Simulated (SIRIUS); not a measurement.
**AlCl under changes of volume**

One of the cells (23.578 Å³/atom); the others are scaled copies at fixed shape and fractional positions:

```
Al Cl
1.0
     0.00000    2.86750    2.86750
     2.86750    0.00000    2.86750
     2.86750    2.86750    0.00000
Al Cl
1 1
Direct
  0.50000 0.50000 0.50000
  0.00000 0.00000 0.00000
```

The cell was built by a generator and needn't be a form met in nature.

| Property | Result |
| --- | --- |
| Program | SIRIUS 7.10.0 |
| Functional | PBE |
| Potentials or basis | PseudoDojo 0.4.1 PBE standard (scalar relativistic) |
| Cutoff | 807 eV |
| Density cutoff | 3227 eV |
| k mesh | 8 × 8 × 8 |
| Occupations | fermi-dirac, width 0.05 eV |
| Spin | no spin polarisation |

```csv
volume (Å³/atom),energy over the lowest point (meV/atom),pressure (GPa),gap on the mesh (eV)
21.729,?,?,?
22.191,76.49,7.3,0.71
22.654,56.61,6.4,0.66
23.578,24.08,4.9,0.40
24.041,11.07,4.2,0.28
24.503,0.00,3.6,0.17
```

Task: What does the run at 21.729 Å³/atom give?

Result: Energy over the lowest point 99.04 meV/atom; pressure 8.3 GPa; gap on the mesh 0.74 eV.

Worked out: A Birch-Murnaghan fit of order 3 (a polynomial in V^(-2/3)) to the other rows has no minimum within the range. It gives 98.99 meV/atom at 21.729 Å³/atom, against the run's 99.04, and -dE/dV = 8.3 GPa, against 8.3. A parabola through the other rows of the gap, of slope -3.66 eV per unit of ln V there, extrapolates to 0.81 eV, against the run's 0.74.

Energies are extrapolated to zero smearing.

A mesh can miss the band edges.

Time and hardware: 6 timed runs behind this (PBE single point; inputs of 2 atoms) took 20 to 27 s of wall time each (median 21 s), on one thread of Arm Neoverse V1. The hosts were shared with other jobs, which can slow a run.
